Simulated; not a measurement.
# CrSiW: one candidate of a structure search, part 2 of 2

Aim: relax a trial structure of CrSiW and see where it ends.

DFT PBE, scalar-relativistic, plane waves, PAW.

## 4. Relaxation on the finer mesh

The end of the coarse run is made exact in the group found at a tolerance of 0.06 Å and reduced to its primitive cell.

input.yaml reads:

```yaml
crystal:
  lattice:
    - [3.3711718766, 0.0, 0.0]
    - [0.0, 3.3711718766, 0.0]
    - [0.0, 0.0, 4.8017832662]
  atoms:
    - { symbol: Cr, position: [0.5, 0.5, 0.5], spin: 3.52 }
    - { symbol: Si, position: [0.5, 0.5, 0.0] }
    - { symbol: W, position: [0.0, 0.0, 0.0], spin: -0.23 }
basis:
  ecutwfc: 420
kpoints:
  mp_grid: { grid: [14, 14, 10] }
hamiltonian:
  xc: pbe
scf:
  occupations: { method: gaussian, width: 0.1 }
output:
  forces: true
  stress: true
  eigenvalues: true
  populations: true
magnetization:
  spin_polarized: true
relax:
  adjacent_minimum: "off"
  f_tol: 0.01
  max_steps: 80
  cell: { stress_tol: 0.05 }
```

Command:

```
$ dft run input.yaml --threads 1 --pin off --max-ram 2560MiB --backend cpu --events-out ev --progress --plain --runs-dir out
```

Standard output (excerpt; [...] marks lines left out):

```text
Warning: RAYON_NUM_THREADS=1 ignored (pool sized by the plan → 1); use --threads N
[...]
Pseudopotentials: kind: paw
Pseudopotential: Cr, paw, valence charge 14, recommended cutoff 420 eV (normal), Cr.paw
Pseudopotential: Si, paw, valence charge 4, recommended cutoff 420 eV (normal), Si.paw
Pseudopotential: W, paw, valence charge 14, recommended cutoff 420 eV (normal), W.paw
Functional definition: PBE
[...]
Crystal: 3 atoms, lattice volume = 54.571 Å³
Basis set: ecut = 420 eV, 1057 PW (Γ), exchange–correlation on 48×48×72 points (8 copies of the dense FFT grid, shifted against one another)
Bands: 22, of which v1, the nominal top of the filled ones, is band 16 counted from 1 (15 counted from 0)
Symmetry: 16 space group operations
Space group: P4/mmm (ITA 123), of the structure as read, at distance tolerance 3.8e-5 Å
[...]
        0.004861       0.000000       0.000000
        0.000000       0.004861       0.000000
        0.000000       0.000000       0.007971
  P = ⅓ Tr σ = 0.0059 GPa (0.059 kbar)
--- Band table (eV; the first three rows and the last of 432) ---
[... band rows left out ...]
[...]
--- Relaxed structure (3 steps of the walk, 3 accepted, 1 SCFs on fresh bases) ---
  F+E_penalty+E_count = -14395.28675149 eV   max|allowed force component| = 1.275e-29 eV/Å   (the final SCF, on the basis selected at the relaxed cell)
  cell:  # Å, volume = 54.8323 Å³
    - [3.3720747734672143, -1.6047394992343508e-35, 0.0]
    - [-1.6047394992343508e-35, 3.3720747734672143, 0.0]
    - [0.0, 0.0, 4.822162790520247]
  atoms:
    - { symbol: Cr, position: [0.5, 0.5, 0.49999999999999994] }
    - { symbol: Si, position: [0.5, 0.5, 0.0] }
    - { symbol: W, position: [5.486058002948791e-37, 2.789521018448538e-38, 0.0] }
--- Löwdin populations: 3 sites ---
  site symbol       q [e]    m [muB]
     0     Cr     13.5497     3.9607
     1     Si      4.2160     0.0277
     2      W     13.8938    -0.4536
  spilling = 0.010643 (of n_electrons = 32.000000)
```

Run time: 81 s. Hardware: 1 thread of Intel Xeon 6975P-C (Granite Rapids), shared host; peak memory 0.74 GiB.

Step by step:

```
step  E - E(step 1) (eV/cell)  largest force component (eV/Å)  pressure (GPa)  volume (Å³)
   1                   0.0000                          0.0000            0.38        54.57
   2                  -0.0005                          0.0000            0.09        54.75
   3                  -0.0006                          0.0000            0.00        54.83
   4                  -0.0006                          0.0000            0.01        54.83
```

Step 1 is the start. Step 4 repeats the geometry before it on a plane-wave basis chosen anew for that cell, so its energy need not be comparable with the rows above.

|  | before | after | change |
| --- | --- | --- | --- |
| a (Å) | 3.371 | 3.372 | 0.0 % |
| b (Å) | 3.371 | 3.372 | 0.0 % |
| c (Å) | 4.802 | 4.822 | +0.4 % |
| volume (Å³/atom) | 18.19 | 18.28 | +0.5 % |
| shortest distance (Å) | 2.384 | 2.384 | 0.0 % |
| space group (0.01 Å) | P4/mmm | P4/mmm | same |

Forces and stress were held to the start's 16 operations: a distortion of lower symmetry was not tested.

By site:

```
atom  moment in the atom's sphere (μB)  Löwdin electrons
 Cr1                              3.28             13.55
 Si2                              0.03              4.22
  W3                             -0.23             13.89
```

The Löwdin counts miss 0.34 of the 32 electrons, which the atomic orbitals do not span, so they are no charges.

## 5. Changed: mp_grid.grid [21, 21, 15]

input.yaml reads:

```yaml
crystal:
  lattice:
    - [3.3720747735, 0.0, 0.0]
    - [0.0, 3.3720747735, 0.0]
    - [0.0, 0.0, 4.8221627905]
  atoms:
    - { symbol: Cr, position: [0.5, 0.5, 0.5], spin: 3.52 }
    - { symbol: Si, position: [0.5, 0.5, 0.0] }
    - { symbol: W, position: [0.0, 0.0, 0.0], spin: -0.23 }
basis:
  ecutwfc: 420
kpoints:
  mp_grid: { grid: [21, 21, 15] }
hamiltonian:
  xc: pbe
scf:
  occupations: { method: gaussian, width: 0.1 }
output:
  forces: true
  eigenvalues: true
  stress: true
magnetization:
  spin_polarized: true
```

Command:

```
$ dft run input.yaml --threads 1 --pin off --max-ram 2560MiB --backend cpu --events-out ev --progress --plain --runs-dir out
```

Standard output:

```text
Warning: RAYON_NUM_THREADS=1 ignored (pool sized by the plan → 1); use --threads N
[... 10 set-up lines as earlier in the session ...]
Crystal: 3 atoms, lattice volume = 54.832 Å³
Basis set: ecut = 420 eV, 1057 PW (Γ), exchange–correlation on 48×48×72 points (8 copies of the dense FFT grid, shifted against one another)
Bands: 22, of which v1, the nominal top of the filled ones, is band 16 counted from 1 (15 counted from 0)
[... 2 set-up lines as earlier in the session ...]
Magnetic group: BNS 123.339 (UNI 999), of the structure as read, at distance tolerance 3.8e-5 Å
k-points: 528 of 6615
[... 8 set-up lines as earlier in the session ...]
Starting moments: Σ|m| = 3.75 μB on 2 of 3 sites
[... 2 set-up lines as earlier in the session ...]
SCF iter   1: F=—  HF=-14395.900827 eV  |F-HF|=—  |Δ(HF+E_count)|=         —  Δρ=3.36e-2 (↑2.97e-2 ↓3.36e-2)  dr2=3.08e0  dr2_m=3.56e-2  M=3.231 μB ∫|m|=3.697 μB  β_m=0.30  ethr=3.10e-3  ⟨swp⟩=5.3  Hψ=113068  notcnv=0
Mixer restart at iter 1: flushing history
preconditioner: auto → Kerker (q_TF=auto, 2.494 Å⁻¹)  [metal: Δε(μ)=0.001 eV  Ē_g=5.591 eV  σ=0.100 eV  W_gap=0.01  n_scr=14 (ndim 8)  ℏωp=20.1 eV  f_vac=0.000  D(μ)=3.72/eV (n_scr^D=36)]
spin=Collinear: Kerker preconditioning applied to the charge; magnetization (m = ρ↑ − ρ↓) channel mixes plain (no charge-response kernel on spin).
SCF iter   2: F=—  HF=-14395.465030 eV  |F-HF|=—  |Δ(HF+E_count)|=   4.36e-1  Δρ=2.50e-2 (↑2.12e-2 ↓2.50e-2)  dr2=1.17e0  dr2_m=8.93e-2  M=3.395 μB ∫|m|=3.910 μB  β_m=0.52  ethr=3.10e-3  ⟨swp⟩=2.2  Hψ=39692  notcnv=0  defer=755
SCF iter   3: F=—  HF=-14395.176215 eV  |F-HF|=—  |Δ(HF+E_count)|=   2.89e-1  Δρ=1.04e-2 (↑5.83e-3 ↓1.04e-2)  dr2=2.09e-1  dr2_m=1.21e-2  M=3.445 μB ∫|m|=4.117 μB  β_m=0.56  ethr=3.10e-3  ⟨swp⟩=2.0  Hψ=37428  notcnv=0  defer=754
SCF iter   4: F=—  HF=-14395.270366 eV  |F-HF|=—  |Δ(HF+E_count)|=   9.42e-2  Δρ=8.07e-3 (↑8.07e-3 ↓7.24e-3)  dr2=7.27e-2  dr2_m=2.16e-2  M=3.533 μB ∫|m|=4.299 μB  β_m=0.78  ethr=6.53e-4  ⟨swp⟩=2.0  Hψ=38232  notcnv=0  defer=758
SCF iter   5: F=—  HF=-14395.283825 eV  |F-HF|=—  |Δ(HF+E_count)|=   1.35e-2  Δρ=4.88e-3 (↑4.88e-3 ↓1.42e-3)  dr2=1.05e-2  dr2_m=3.78e-3  M=3.558 μB ∫|m|=4.414 μB  β_m=0.86  ethr=2.27e-4  ⟨swp⟩=2.0  Hψ=37085  notcnv=0  defer=757
SCF iter   6: F=—  HF=-14395.286710 eV  |F-HF|=—  |Δ(HF+E_count)|=   2.88e-3  Δρ=2.55e-3 (↑2.55e-3 ↓5.83e-4)  dr2=5.21e-3  dr2_m=7.31e-4  M=3.559 μB ∫|m|=4.432 μB  β_m=0.93  ethr=3.29e-5  ⟨swp⟩=2.1  Hψ=34333  notcnv=0  defer=760
SCF iter   7: F=—  HF=-14395.286966 eV  |F-HF|=—  |Δ(HF+E_count)|=   2.56e-4  Δρ=4.21e-4 (↑2.41e-4 ↓4.21e-4)  dr2=4.68e-4  dr2_m=1.02e-5  M=3.549 μB ∫|m|=4.425 μB  β_m=0.96  ethr=1.63e-5  ⟨swp⟩=2.2  Hψ=31286  notcnv=0  defer=770
SCF iter   8: F=—  HF=-14395.287027 eV  |F-HF|=—  |Δ(HF+E_count)|=   6.15e-5  Δρ=1.44e-4 (↑1.44e-4 ↓5.59e-5)  dr2=1.79e-5  dr2_m=3.22e-6  M=3.551 μB ∫|m|=4.433 μB  β_m=0.98  ethr=1.46e-6  ⟨swp⟩=2.0  Hψ=30462  notcnv=0  defer=770
SCF iter   9: F=—  HF=-14395.287034 eV  |F-HF|=—  |Δ(HF+E_count)|=   6.35e-6  Δρ=5.91e-5 (↑5.91e-5 ↓2.05e-5)  dr2=2.39e-6  dr2_m=5.28e-7  M=3.551 μB ∫|m|=4.434 μB  β_m=0.99  ethr=5.59e-8  ⟨swp⟩=2.1  Hψ=28776  notcnv=0  defer=770
SCF iter  10: F=—  HF=-14395.287033 eV  |F-HF|=—  |Δ(HF+E_count)|=   4.76e-7  Δρ=1.87e-5 (↑1.87e-5 ↓5.13e-6)  dr2=3.24e-7  dr2_m=3.24e-8  M=3.551 μB ∫|m|=4.435 μB  β_m=0.95  ethr=7.48e-9  ⟨swp⟩=2.0  Hψ=38090  notcnv=0  defer=770
SCF iter  11: F=—  HF=-14395.287033 eV  |F-HF|=—  |Δ(HF+E_count)|=   3.79e-8  Δρ=3.06e-6 (↑1.77e-6 ↓3.06e-6)  dr2=1.05e-8  dr2_m=1.59e-9  M=3.551 μB ∫|m|=4.435 μB  β_m=0.97  ethr=1.01e-9  ⟨swp⟩=1.7  Hψ=26642  notcnv=0  defer=770
SCF iter  12: F=-14395.287033 eV  HF=-14395.287033 eV  |F-HF|=1.67e-9  |Δ(HF+E_count)|=   4.04e-9  Δρ=1.62e-6 (↑1.62e-6 ↓5.59e-7)  dr2=2.84e-9  dr2_m=2.95e-10  M=3.551 μB ∫|m|=4.435 μB  ethr=3.29e-11  ⟨swp⟩=4.6  Hψ=71530  notcnv=0
SCF 1 converged in 12 iterations: F = -14395.287033 eV  dr2 = 2.84e-9
SCF converged after 12 iterations
Magnetization: 3.5513 μB (17.7757 up, 14.2243 down)
Absolute magnetization: 4.4358 μB (∫|ρ↑−ρ↓|, with the PAW one-centre terms)
Spin contamination: 0.4042 ħ² per cell (⟨S²⟩ above its minimum at these occupations)
Per-site moments (μB) at R_I (Å): [(3.2764690316518017, 0.9945710755406251), (0.03512721535547284, 0.9835719873416009), (-0.22969345810267222, 0.9835719873416009)]
Free energy (F): -14395.287033 eV
Harris-Foulkes:  -14395.287033 eV  (|F-HF|=1.67e-9)
Internal energy: -14395.275964 eV  (E = F + TS)
E sigma→0 (E₀):  -14395.281498 eV
Entropy (-TS):   -0.011069 eV (-3.690 meV/atom)
Fermi energy:    12.535578 eV
--- Per-component energies (eV) ---
  E_band       = -424.092250
  E_kinetic    = 833.550257
  E_local      = -2740.889204  (includes V_loc(G=0)·N_el)
  E_nonlocal   = 114.307200
  E_hartree    = 1101.859834
  E_xc         = -459.203920
  E_vxc        = -460.038929  (∫ρ·V_xc dr)
  E_paw        = -10275.900352  (= ΣΔE_a)
  E_vpaw       = -374.743107  (= ΣTr[D̂ρ^β])
  E_aug_tail   = 0.000329  (compensation charges beyond the density's cutoff)
  E_ewald      = -2969.000108
  E_smearing   = -0.011069  (= −TS)
  E_closure    = 0.000000  (closes the sum)
  Σ components = -14395.287033   (vs F -14395.287033, Δ=0.00e0)
--- Forces (eV/Å), atoms counted from 1 ---
  atom   1  Cr     0.00000000     0.00000000     0.00000000
  atom   2  Si    -0.00000000     0.00000000     0.00000000
  atom   3  W     -0.00000000     0.00000000     0.00000000
  max |Σ_I F_I| component: 3.22e-30 eV/Å
--- Stress (GPa, compression-positive) ---
        0.040217       0.000000       0.000000
        0.000000       0.040217       0.000000
        0.000000       0.000000       0.001139
  P = ⅓ Tr σ = 0.0272 GPa (0.272 kbar)
--- Band table (eV; the first three rows and the last of 1056) ---
  k-point 0 ↑: bands = ["-61.4669", "-59.9702", "-31.4327", "-31.3003", "-31.3003", "-25.8406", "-25.8406", "-25.4381", "1.2532", "8.6716", "8.8223", "9.5509", "11.0914", "11.0914", "11.1521", "11.1878", "11.4622", "12.3223", "13.7127", "13.7127", "13.9646", "13.9646"]
  k-point 1 ↑: bands = ["-61.4669", "-59.9702", "-31.4327", "-31.3003", "-31.3003", "-25.8406", "-25.8406", "-25.4382", "1.2684", "8.6785", "8.6927", "9.5712", "11.0931", "11.0931", "11.1402", "11.2917", "11.4676", "12.3159", "13.5745", "13.5745", "14.1117", "14.1117"]
  k-point 2 ↑: bands = ["-61.4669", "-59.9701", "-31.4328", "-31.3003", "-31.3003", "-25.8406", "-25.8406", "-25.4384", "1.3122", "8.3758", "8.6981", "9.6298", "11.0980", "11.0980", "11.1062", "11.4835", "11.5279", "12.2972", "13.3724", "13.3724", "14.3392", "14.3392"]
  k-point 527 ↓: bands = ["-61.5976", "-56.3879", "-28.1253", "-27.6720", "-27.6720", "-26.0718", "-26.0717", "-25.7604", "3.8409", "9.4714", "9.5470", "9.9347", "10.1334", "10.6525", "12.7141", "13.1442", "14.0523", "14.5062", "15.2565", "15.2796", "16.0185", "16.7548"]
```

Wall time 52 s (1 thread of Intel Xeon 6975P-C (Granite Rapids), shared host); peak memory 1.2 GiB.

```
    run     ending  energy change  pressure (GPa)  gap (eV)  abs. moment (μB)  force (eV/Å)  cycles  time
 step 4  converged              0             0.0      0.00              4.43          0.00       -  81 s
variant  converged  -0.1 meV/atom             0.0      0.00              4.44          0.00      12  52 s
```

Changing the k-point mesh leaves the energy as it was (-0.1 meV/atom).

## 6. Results

The summary covers parts 1 to 2. Changes of volume or cell count from the first structure of part 1.

| quantity | value |
| --- | --- |
| symmetry at the end (tolerance 0.05 Å) | space group P4/mmm (No. 123) |
| conventional cell | a = 3.372 Å, b = 3.372 Å, c = 4.822 Å, α = 90.00°, β = 90.00°, γ = 90.00° |
| volume | 18.28 Å³/atom |
| energy over the elements | +1.03 eV/atom |
| gap on the mesh | none (metal) |
| total moment | 3.55 μB/cell |

The space group P4/mmm (No. 123) is kept, and the volume per atom grows by 9.2 % from the first guess. With a positive formation energy it can't be a ground state. No finished test with a distortion of lower symmetry is shown, so the end may be a saddle point. Spin-orbit coupling is left out for W. Other magnetic orders were not searched.
